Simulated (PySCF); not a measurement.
**FGe2H7Si: core binding energies at several levels of theory**

How much do the core binding energies of FGe2H7Si (`[F][Ge@@H]([SiH3])[GeH3]`) depend on the level of theory, and what does each level cost?

The runs use PySCF 2.14.0, with density-fitted response routines of our own; the level of theory stands in each step. All values are computed, except where a source is named. Atoms count from 0, in the outputs and in this text.

### Step 1. Starting geometry

11 atoms, charge 0, multiplicity 1; geometry from: GFN2-xTB. The atoms were then displaced at random by about 0.01 Å, so the start is not that level's minimum.

Bonds of the start (Å): F0–Ge1 1.82, Ge1–Si2 2.39, Ge1–Ge3 2.45, Ge1–H4 1.55, Si2–H5 1.44, Si2–H6 1.47, Si2–H7 1.45, Ge3–H8 1.46, Ge3–H9 1.49, Ge3–H10 1.52.

### Step 2. Relaxing the molecule at PBE0-D3(BJ)/def2-SVP

What the job is given:

```
{"job": {"xc": "PBE0", "basis": "def2-SVP", "d3": "d3bj", "grid": 1, "shake": 0.01, "kind": "geom"}, "charge": 0, "multiplicity": 1}
F     -0.079010    -2.137630    -0.692910
Ge     0.062680    -0.323960    -0.661610
Si    -2.170770     0.417320    -0.248470
Ge     2.034330     0.029860     0.755650
H      0.541320    -0.179270    -2.132250
H     -3.058960    -0.062730    -1.281910
H     -2.137980     1.881990    -0.235510
H     -2.572270    -0.058540     1.065380
H      3.262430    -0.642100     0.326430
H      2.361800     1.480400     0.901770
H      1.794530    -0.431160     2.187760
```

Run with:

```bash
> OMP_NUM_THREADS=1 python probes_run.py task.json out
```

The driver reads the jobs from task.json and runs them one after another.

Output:

```text
step   0  E = -4546.13690996  max force = 0.035218
step   1  E = -4546.14724266  max force = 0.014361
step   2  E = -4546.14831374  max force = 0.006274
step   3  E = -4546.14852793  max force = 0.003103
step   4  E = -4546.14863309  max force = 0.000815
step   5  E = -4546.14866578  max force = 0.001346
step   6  E = -4546.14868083  max force = 0.000969
step   7  E = -4546.14868745  max force = 0.000274
optimisation converged
```

Wall time 80 s (1 thread of Arm Neoverse V1, shared host); peak memory 0.54 GiB.

Step by step:

```tsv
step	energy from step 0 (eV)	largest force component (eV/Å)
0	0.0000	1.8110
1	-0.2812	0.7385
2	-0.3103	0.3226
3	-0.3161	0.1596
4	-0.3190	0.0419
5	-0.3199	0.0692
6	-0.3203	0.0498
7	-0.3205	0.0141
```

Close pairs (by a distance rule), those that changed most:

```tsv
bond	before (Å)	after (Å)	change (Å)
Ge3–H8	1.464	1.538	+0.074
F0–Ge1	1.819	1.759	-0.061
Si2–H5	1.445	1.493	+0.048
Ge3–H9	1.494	1.541	+0.046
Si2–H7	1.454	1.493	+0.039
Si2–H6	1.465	1.496	+0.031
Ge1–Ge3	2.454	2.427	-0.027
Ge3–H10	1.523	1.538	+0.015
```

The next job starts from the end point, and lists it.

```tsv
at the end point	value
point group (found at 0.08 Å tolerance)	C1
rotational constants (GHz, main isotopes)	3.026, 1.111, 0.896
dipole moment (D)	1.98
```

### Step 3. X-ray photoelectron lines: SCAN, X2C

What the job is given:

```
{"job": {"kind": "xps"}, "charge": 0, "multiplicity": 1}
F      0.002602    -2.249753    -0.778760
Ge     0.132820    -0.495912    -0.794235
Si    -2.001608     0.376734    -0.172468
Ge     1.898436     0.082948     0.766498
H      0.509606    -0.134799    -2.248066
H     -3.061305    -0.036739    -1.139111
H     -1.892988     1.868889    -0.162595
H     -2.354868    -0.095616     1.199063
H      3.233757    -0.555203     0.348475
H      2.054639     1.615389     0.790209
H      1.517873    -0.401571     2.175680
```

With the program's defaults for keys left out, this is: delta-SCF UKS SCAN, pcX-2 on the ionised atom, pcseg-1 elsewhere, spin-free X2C.

Output:

```text
ground state, core basis on atom 0 (F), 152 functions
  cycle   1  E = -4582.05879282  |g| = 7.07e-01
  cycle   2  E = -4581.54405004  |g| = 1.89e+00
  cycle   3  E = -4582.13631979  |g| = 8.39e-02
  cycle   4  E = -4582.13745033  |g| = 5.90e-02
  cycle   5  E = -4582.13837154  |g| = 1.55e-02
  cycle   6  E = -4582.13842051  |g| = 2.50e-03
  cycle   7  E = -4582.13842615  |g| = 6.78e-04
  cycle   8  E = -4582.13842856  |g| = 1.79e-04
  E(ground) = -4582.42953881 Eh
hole in F 1s of atom 0
  cycle   1  E = -4555.82455396  |g| = 2.59e+00
  cycle   2  E = -4555.70521061  |g| = 2.16e+00
  cycle   3  E = -4556.69474058  |g| = 3.21e-01
  cycle   4  E = -4556.71845644  |g| = 1.83e-01
  cycle   5  E = -4556.74522755  |g| = 2.54e-02
  cycle   6  E = -4556.74562882  |g| = 9.24e-03
  cycle   7  E = -4556.74568916  |g| = 2.04e-03
  cycle   8  E = -4556.74569198  |g| = 4.24e-04
  E(ion) = -4557.04483066 Eh   <S^2> = 0.7570   hole on atom = 1.000   binding energy = 690.753 eV
ground state, core basis on atom 2 (Si), 163 functions
  cycle   1  E = -4582.18452732  |g| = 2.96e-01
  cycle   2  E = -4582.18179047  |g| = 1.52e-01
  cycle   3  E = -4582.17876715  |g| = 1.99e-01
  cycle   4  E = -4582.18551224  |g| = 9.64e-03
  cycle   5  E = -4582.18552496  |g| = 1.43e-03
  cycle   6  E = -4582.18552463  |g| = 3.55e-04
  E(ground) = -4582.43263465 Eh
hole in Si 1s of atom 2
  cycle   1  E = -4513.24698758  |g| = 4.35e+00
  cycle   2  E = -4513.23488442  |g| = 2.16e+00
  cycle   3  E = -4513.83307369  |g| = 8.44e-01
  cycle   4  E = -4514.22630473  |g| = 4.66e-01
  cycle   5  E = -4514.29518673  |g| = 2.42e-01
  cycle   6  E = -4514.31879607  |g| = 3.70e-02
  cycle   7  E = -4514.31947356  |g| = 1.35e-02
  cycle   8  E = -4514.31960888  |g| = 3.33e-03
  cycle   9  E = -4514.31961059  |g| = 8.58e-04
  cycle  10  E = -4514.31961232  |g| = 2.47e-04
  E(ion) = -4514.57472806 Eh   <S^2> = 0.7526   hole on atom = 1.000   binding energy = 1846.508 eV
hole in Si 2p of atom 2
  cycle   1  E = -4577.90438483  |g| = 1.23e+00
  cycle   2  E = -4577.68866286  |g| = 1.14e+00
  cycle   3  E = -4578.17579181  |g| = 3.26e-01
  cycle   4  E = -4578.22796675  |g| = 1.90e-01
  cycle   5  E = -4578.23739009  |g| = 7.69e-02
  cycle   6  E = -4578.24056119  |g| = 1.06e-02
  cycle   7  E = -4578.24063078  |g| = 3.37e-03
  cycle   8  E = -4578.24063618  |g| = 7.49e-04
  cycle   9  E = -4578.24063651  |g| = 3.33e-04
  E(ion) = -4578.49915672 Eh   <S^2> = 0.7531   hole on atom = 1.002   binding energy = 107.035 eV
  2p3/2 = 106.821 eV   2p1/2 = 107.443 eV
```

Wall time 18 s (1 thread of Arm Neoverse V1, shared host); peak memory 0.48 GiB.

The holes in one table. −ε is the ground-state orbital energy:

```tsv
hole	stands for	environment	ΔSCF (eV; 2p as the shell's mean)	−ε (eV)	⟨S²⟩
F1s on F0	F0	fluorine bonded to Ge	690.75	665.6	0.757
Si1s on Si2	Si2	silicon bonded to Ge, 3 H	1846.51	1793.7	0.753
Si2p on Si2	Si2	silicon bonded to Ge, 3 H	107.03	96.6	0.753
```

With the spin-orbit splitting: Si2 2p3/2 106.82, 2p1/2 107.44 eV. The table gives each 2p level as the mean over the whole 2p shell (two parts 2p3/2, one part 2p1/2), which differs a little from the single hole in the log.

### Step 4. Core holes by ΔSCF: B3LYP, X2C

Same as in step 3 but for these lines:

```diff
@@ -1,2 +1,2 @@
-{"job": {"kind": "xps"}, "charge": 0, "multiplicity": 1}
+{"job": {"kind": "xps", "xc": "B3LYP"}, "charge": 0, "multiplicity": 1}
 F      0.002602    -2.249753    -0.778760
```

Method: delta-SCF UKS B3LYP, pcX-2 on the ionised atom, pcseg-1 elsewhere, spin-free X2C.

Output:

```text
ground state, core basis on atom 0 (F), 152 functions
  cycle   1  E = -4582.28413372  |g| = 6.72e-01
  cycle   2  E = -4581.99163502  |g| = 1.51e+00
  cycle   3  E = -4582.36032770  |g| = 4.55e-02
  cycle   4  E = -4582.36068275  |g| = 3.04e-02
  cycle   5  E = -4582.36094407  |g| = 5.19e-03
  cycle   6  E = -4582.36095237  |g| = 8.88e-04
  cycle   7  E = -4582.36095057  |g| = 1.82e-04
  E(ground) = -4582.36818392 Eh
hole in F 1s of atom 0
  cycle   1  E = -4556.05886914  |g| = 2.61e+00
  cycle   2  E = -4556.06590297  |g| = 2.13e+00
  cycle   3  E = -4556.96574843  |g| = 2.48e-01
  cycle   4  E = -4556.98139574  |g| = 8.66e-02
  cycle   5  E = -4556.98702004  |g| = 1.09e-02
  cycle   6  E = -4556.98710050  |g| = 3.08e-03
  cycle   7  E = -4556.98710665  |g| = 4.99e-04
  E(ion) = -4556.99478722 Eh   <S^2> = 0.7547   hole on atom = 1.000   binding energy = 690.445 eV
ground state, core basis on atom 2 (Si), 163 functions
  cycle   1  E = -4582.37377236  |g| = 1.68e-01
  cycle   2  E = -4582.37330658  |g| = 7.63e-02
  cycle   3  E = -4582.37311118  |g| = 8.00e-02
  cycle   4  E = -4582.37417355  |g| = 8.14e-03
  cycle   5  E = -4582.37418375  |g| = 8.42e-04
  cycle   6  E = -4582.37418375  |g| = 8.58e-05
  E(ground) = -4582.38126158 Eh
hole in Si 1s of atom 2
  cycle   1  E = -4513.47278440  |g| = 4.39e+00
  cycle   2  E = -4513.75321736  |g| = 2.03e+00
  cycle   3  E = -4514.33552489  |g| = 6.24e-01
  cycle   4  E = -4514.52110544  |g| = 3.07e-01
  cycle   5  E = -4514.55934985  |g| = 1.37e-01
  cycle   6  E = -4514.56638993  |g| = 1.45e-02
  cycle   7  E = -4514.56649564  |g| = 4.56e-03
  cycle   8  E = -4514.56651326  |g| = 5.17e-04
  cycle   9  E = -4514.56651530  |g| = 2.15e-04
  E(ion) = -4514.57359571 Eh   <S^2> = 0.7520   hole on atom = 1.000   binding energy = 1845.141 eV
hole in Si 2p of atom 2
  cycle   1  E = -4578.10019466  |g| = 1.22e+00
  cycle   2  E = -4578.06276890  |g| = 1.02e+00
  cycle   3  E = -4578.41926984  |g| = 1.98e-01
  cycle   4  E = -4578.43715237  |g| = 1.25e-01
  cycle   5  E = -4578.44193136  |g| = 4.30e-02
  cycle   6  E = -4578.44285448  |g| = 4.52e-03
  cycle   7  E = -4578.44286789  |g| = 7.72e-04
  cycle   8  E = -4578.44286756  |g| = 3.19e-04
  E(ion) = -4578.44996189 Eh   <S^2> = 0.7532   hole on atom = 1.002   binding energy = 106.976 eV
  2p3/2 = 106.753 eV   2p1/2 = 107.372 eV
```

It took 33 s on 1 thread of Arm Neoverse V1, shared host; peak memory 0.73 GiB.

Binding energies by hole, beside the orbital energy of the ground state; the difference holds orbital relaxation and, for a density functional, its self-interaction error:

```tsv
hole	stands for	environment	ΔSCF (eV; 2p as the shell's mean)	−ε (eV)	⟨S²⟩
F1s on F0	F0	fluorine bonded to Ge	690.45	671.0	0.755
Si1s on Si2	Si2	silicon bonded to Ge, 3 H	1845.14	1803.3	0.752
Si2p on Si2	Si2	silicon bonded to Ge, 3 H	106.96	99.2	0.753
```

With the spin-orbit splitting: Si2 2p3/2 106.75, 2p1/2 107.37 eV. The table gives each 2p level as the mean over the whole 2p shell (two parts 2p3/2, one part 2p1/2), which differs a little from the single hole in the log.

### Step 5. X-ray photoelectron lines: PBE0, X2C

Same as in step 4 but for these lines:

```diff
@@ -1,2 +1,2 @@
-{"job": {"kind": "xps", "xc": "B3LYP"}, "charge": 0, "multiplicity": 1}
+{"job": {"kind": "xps", "xc": "PBE0"}, "charge": 0, "multiplicity": 1}
 F      0.002602    -2.249753    -0.778760
```

With the program's defaults for keys left out, this is: delta-SCF UKS PBE0, pcX-2 on the ionised atom, pcseg-1 elsewhere, spin-free X2C.

Output:

```text
ground state, core basis on atom 0 (F), 152 functions
  cycle   1  E = -4581.40969800  |g| = 6.24e-01
  cycle   2  E = -4581.21398988  |g| = 1.28e+00
  cycle   3  E = -4581.47765416  |g| = 3.45e-02
  cycle   4  E = -4581.47785837  |g| = 2.19e-02
  cycle   5  E = -4581.47799227  |g| = 3.13e-03
  cycle   6  E = -4581.47799497  |g| = 5.89e-04
  cycle   7  E = -4581.47799132  |g| = 1.40e-04
  E(ground) = -4581.48379560 Eh
hole in F 1s of atom 0
  cycle   1  E = -4555.19500818  |g| = 2.60e+00
  cycle   2  E = -4555.30545442  |g| = 2.02e+00
  cycle   3  E = -4556.11101724  |g| = 2.22e-01
  cycle   4  E = -4556.12376883  |g| = 6.68e-02
  cycle   5  E = -4556.12702318  |g| = 9.14e-03
  cycle   6  E = -4556.12707965  |g| = 2.40e-03
  cycle   7  E = -4556.12708217  |g| = 5.35e-04
  cycle   8  E = -4556.12708158  |g| = 1.10e-04
  E(ion) = -4556.13327695 Eh   <S^2> = 0.7553   hole on atom = 1.000   binding energy = 689.823 eV
ground state, core basis on atom 2 (Si), 163 functions
  cycle   1  E = -4581.48974673  |g| = 2.15e-01
  cycle   2  E = -4581.48886290  |g| = 9.68e-02
  cycle   3  E = -4581.48864649  |g| = 1.02e-01
  cycle   4  E = -4581.49037891  |g| = 4.77e-03
  cycle   5  E = -4581.49038287  |g| = 5.22e-04
  cycle   6  E = -4581.49038557  |g| = 7.78e-05
  E(ground) = -4581.49601117 Eh
hole in Si 1s of atom 2
  cycle   1  E = -4512.61994089  |g| = 4.38e+00
  cycle   2  E = -4513.04355716  |g| = 1.89e+00
  cycle   3  E = -4513.55457680  |g| = 5.26e-01
  cycle   4  E = -4513.68393904  |g| = 2.46e-01
  cycle   5  E = -4513.70903526  |g| = 1.01e-01
  cycle   6  E = -4513.71289167  |g| = 9.79e-03
  cycle   7  E = -4513.71294280  |g| = 2.96e-03
  cycle   8  E = -4513.71294936  |g| = 3.87e-04
  E(ion) = -4513.71858066 Eh   <S^2> = 0.7520   hole on atom = 1.000   binding energy = 1844.318 eV
hole in Si 2p of atom 2
  cycle   1  E = -4577.22920620  |g| = 1.22e+00
  cycle   2  E = -4577.26265397  |g| = 9.27e-01
  cycle   3  E = -4577.55359134  |g| = 1.69e-01
  cycle   4  E = -4577.56656030  |g| = 1.04e-01
  cycle   5  E = -4577.56994648  |g| = 3.38e-02
  cycle   6  E = -4577.57050626  |g| = 3.37e-03
  cycle   7  E = -4577.57051524  |g| = 7.58e-04
  cycle   8  E = -4577.57051553  |g| = 3.03e-04
  E(ion) = -4577.57615728 Eh   <S^2> = 0.7539   hole on atom = 1.002   binding energy = 106.665 eV
  2p3/2 = 106.443 eV   2p1/2 = 107.059 eV
```

It took 33 s on 1 thread of Arm Neoverse V1, shared host; peak memory 0.74 GiB.

Binding energies by hole, beside the orbital energy of the ground state; the difference holds orbital relaxation and, for a density functional, its self-interaction error:

```tsv
hole	stands for	environment	ΔSCF (eV; 2p as the shell's mean)	−ε (eV)	⟨S²⟩
F1s on F0	F0	fluorine bonded to Ge	689.82	673.4	0.755
Si1s on Si2	Si2	silicon bonded to Ge, 3 H	1844.32	1807.0	0.752
Si2p on Si2	Si2	silicon bonded to Ge, 3 H	106.65	99.9	0.754
```

With the spin-orbit splitting: Si2 2p3/2 106.44, 2p1/2 107.06 eV. The table gives each 2p level as the mean over the whole 2p shell (two parts 2p3/2, one part 2p1/2), which differs a little from the single hole in the log.

### Step 6. Core-electron binding energies: PBE, X2C

Same as in step 5 but for these lines:

```diff
@@ -1,2 +1,2 @@
-{"job": {"kind": "xps", "xc": "PBE0"}, "charge": 0, "multiplicity": 1}
+{"job": {"kind": "xps", "xc": "PBE"}, "charge": 0, "multiplicity": 1}
 F      0.002602    -2.249753    -0.778760
```

With the program's defaults for keys left out, this is: delta-SCF UKS PBE, pcX-2 on the ionised atom, pcseg-1 elsewhere, spin-free X2C.

Output:

```text
ground state, core basis on atom 0 (F), 152 functions
  cycle   1  E = -4581.27931595  |g| = 6.82e-01
  cycle   2  E = -4580.58693644  |g| = 2.12e+00
  cycle   3  E = -4581.35598573  |g| = 8.25e-02
  cycle   4  E = -4581.35687660  |g| = 7.12e-02
  cycle   5  E = -4581.35834937  |g| = 1.72e-02
  cycle   6  E = -4581.35840900  |g| = 3.21e-03
  cycle   7  E = -4581.35841024  |g| = 9.00e-04
  cycle   8  E = -4581.35841154  |g| = 1.28e-04
  E(ground) = -4581.36645119 Eh
hole in F 1s of atom 0
  cycle   1  E = -4555.07757677  |g| = 2.62e+00
  cycle   2  E = -4554.69558064  |g| = 2.41e+00
  cycle   3  E = -4555.92793887  |g| = 4.02e-01
  cycle   4  E = -4555.95340323  |g| = 2.70e-01
  cycle   5  E = -4556.01389192  |g| = 2.94e-02
  cycle   6  E = -4556.01440350  |g| = 1.34e-02
  cycle   7  E = -4556.01455293  |g| = 1.24e-03
  cycle   8  E = -4556.01455622  |g| = 2.37e-04
  E(ion) = -4556.02307704 Eh   <S^2> = 0.7543   hole on atom = 1.000   binding energy = 689.628 eV
ground state, core basis on atom 2 (Si), 163 functions
  cycle   1  E = -4581.37139866  |g| = 2.70e-01
  cycle   2  E = -4581.36980992  |g| = 1.13e-01
  cycle   3  E = -4581.36563102  |g| = 1.89e-01
  cycle   4  E = -4581.37190598  |g| = 1.31e-02
  cycle   5  E = -4581.37192630  |g| = 2.28e-03
  cycle   6  E = -4581.37193064  |g| = 3.86e-04
  E(ground) = -4581.37969926 Eh
hole in Si 1s of atom 2
  cycle   1  E = -4512.53517549  |g| = 4.42e+00
  cycle   2  E = -4511.77763661  |g| = 2.57e+00
  cycle   3  E = -4512.54624385  |g| = 1.20e+00
  cycle   4  E = -4513.42585631  |g| = 6.96e-01
  cycle   5  E = -4513.54766765  |g| = 4.41e-01
  cycle   6  E = -4513.63527602  |g| = 6.03e-02
  cycle   7  E = -4513.63683938  |g| = 2.64e-02
  cycle   8  E = -4513.63734137  |g| = 4.79e-03
  cycle   9  E = -4513.63735270  |g| = 1.31e-03
  cycle  10  E = -4513.63735317  |g| = 3.08e-04
  E(ion) = -4513.64513983 Eh   <S^2> = 0.7516   hole on atom = 1.000   binding energy = 1843.151 eV
hole in Si 2p of atom 2
  cycle   1  E = -4577.12035027  |g| = 1.23e+00
  cycle   2  E = -4576.64270419  |g| = 1.36e+00
  cycle   3  E = -4577.36128347  |g| = 4.12e-01
  cycle   4  E = -4577.44177082  |g| = 2.56e-01
  cycle   5  E = -4577.45729788  |g| = 1.15e-01
  cycle   6  E = -4577.46491209  |g| = 1.57e-02
  cycle   7  E = -4577.46507071  |g| = 2.98e-03
  cycle   8  E = -4577.46507463  |g| = 8.87e-04
  cycle   9  E = -4577.46507532  |g| = 2.10e-04
  E(ion) = -4577.47287285 Eh   <S^2> = 0.7523   hole on atom = 1.002   binding energy = 106.310 eV
  2p3/2 = 106.083 eV   2p1/2 = 106.706 eV
```

Run time: 13 s. Hardware: 1 thread of Arm Neoverse V1, shared host; peak memory 0.48 GiB.

Binding energies by hole, beside the orbital energy of the ground state; the difference holds orbital relaxation and, for a density functional, its self-interaction error:

```tsv
hole	stands for	environment	ΔSCF (eV; 2p as the shell's mean)	−ε (eV)	⟨S²⟩
F1s on F0	F0	fluorine bonded to Ge	689.63	659.5	0.754
Si1s on Si2	Si2	silicon bonded to Ge, 3 H	1843.15	1783.8	0.752
Si2p on Si2	Si2	silicon bonded to Ge, 3 H	106.29	94.4	0.752
```

With the spin-orbit splitting: Si2 2p3/2 106.08, 2p1/2 106.71 eV. The table gives each 2p level as the mean over the whole 2p shell (two parts 2p3/2, one part 2p1/2), which differs a little from the single hole in the log.

### Step 7. Core holes by ΔSCF: HF, X2C

Same as in step 6 but for these lines:

```diff
@@ -1,2 +1,2 @@
-{"job": {"kind": "xps", "xc": "PBE"}, "charge": 0, "multiplicity": 1}
+{"job": {"kind": "xps", "xc": "HF"}, "charge": 0, "multiplicity": 1}
 F      0.002602    -2.249753    -0.778760
```

With the program's defaults for keys left out, this is: delta-SCF UKS HF, pcX-2 on the ionised atom, pcseg-1 elsewhere, spin-free X2C.

Output:

```text
ground state, core basis on atom 0 (F), 152 functions
  cycle   1  E = -4577.68541788  |g| = 5.77e-01
  cycle   2  E = -4577.74909017  |g| = 4.15e-01
  cycle   3  E = -4577.77441476  |g| = 4.92e-02
  cycle   4  E = -4577.77574492  |g| = 1.17e-02
  cycle   5  E = -4577.77582182  |g| = 2.31e-03
  cycle   6  E = -4577.77582559  |g| = 6.47e-04
  cycle   7  E = -4577.77582588  |g| = 1.87e-04
  E(ground) = -4577.77582588 Eh
hole in F 1s of atom 0
  cycle   1  E = -4551.50747985  |g| = 2.57e+00
  cycle   2  E = -4552.19112313  |g| = 1.19e+00
  cycle   3  E = -4552.42266897  |g| = 7.60e-02
  cycle   4  E = -4552.42423334  |g| = 1.69e-02
  cycle   5  E = -4552.42443813  |g| = 6.25e-03
  cycle   6  E = -4552.42446911  |g| = 1.31e-03
  cycle   7  E = -4552.42447088  |g| = 4.82e-04
  E(ion) = -4552.42447088 Eh   <S^2> = 0.7612   hole on atom = 1.000   binding energy = 689.846 eV
ground state, core basis on atom 2 (Si), 163 functions
  cycle   1  E = -4577.78638232  |g| = 8.77e-02
  cycle   2  E = -4577.78673676  |g| = 3.63e-02
  cycle   3  E = -4577.78692204  |g| = 1.11e-02
  cycle   4  E = -4577.78694205  |g| = 5.92e-04
  cycle   5  E = -4577.78694230  |g| = 1.78e-04
  E(ground) = -4577.78694230 Eh
hole in Si 1s of atom 2
  cycle   1  E = -4508.82896850  |g| = 4.32e+00
  cycle   2  E = -4509.78832202  |g| = 1.02e+00
  cycle   3  E = -4509.89246420  |g| = 8.28e-02
  cycle   4  E = -4509.89435254  |g| = 1.91e-02
  cycle   5  E = -4509.89452151  |g| = 7.61e-03
  cycle   6  E = -4509.89456795  |g| = 3.18e-03
  cycle   7  E = -4509.89458735  |g| = 1.71e-03
  cycle   8  E = -4509.89459717  |g| = 7.35e-04
  cycle   9  E = -4509.89459917  |g| = 2.27e-04
  E(ion) = -4509.89459917 Eh   <S^2> = 0.7555   hole on atom = 1.000   binding energy = 1847.445 eV
hole in Si 2p of atom 2
  cycle   1  E = -4573.53994141  |g| = 1.20e+00
  cycle   2  E = -4573.84061827  |g| = 4.04e-01
  cycle   3  E = -4573.87116107  |g| = 3.04e-02
  cycle   4  E = -4573.87181720  |g| = 1.53e-02
  cycle   5  E = -4573.87199015  |g| = 7.21e-03
  cycle   6  E = -4573.87207942  |g| = 3.61e-03
  cycle   7  E = -4573.87211542  |g| = 1.64e-03
  cycle   8  E = -4573.87212514  |g| = 5.92e-04
  cycle   9  E = -4573.87212620  |g| = 1.97e-04
  E(ion) = -4573.87212620 Eh   <S^2> = 0.7649   hole on atom = 1.002   binding energy = 106.528 eV
  2p3/2 = 106.322 eV   2p1/2 = 106.916 eV
```

Wall time 25 s (1 thread of Arm Neoverse V1, shared host); peak memory 0.7 GiB.

Binding energies by hole, beside the orbital energy of the ground state; the difference holds orbital relaxation and, for a density functional, its self-interaction error:

```tsv
hole	stands for	environment	ΔSCF (eV; 2p as the shell's mean)	−ε (eV)	⟨S²⟩
F1s on F0	F0	fluorine bonded to Ge	689.85	714.8	0.761
Si1s on Si2	Si2	silicon bonded to Ge, 3 H	1847.44	1876.4	0.755
Si2p on Si2	Si2	silicon bonded to Ge, 3 H	106.52	115.6	0.765
```

With the spin-orbit splitting: Si2 2p3/2 106.32, 2p1/2 106.92 eV. The table gives each 2p level as the mean over the whole 2p shell (two parts 2p3/2, one part 2p1/2), which differs a little from the single hole in the log.

[end of part 1 of 2]
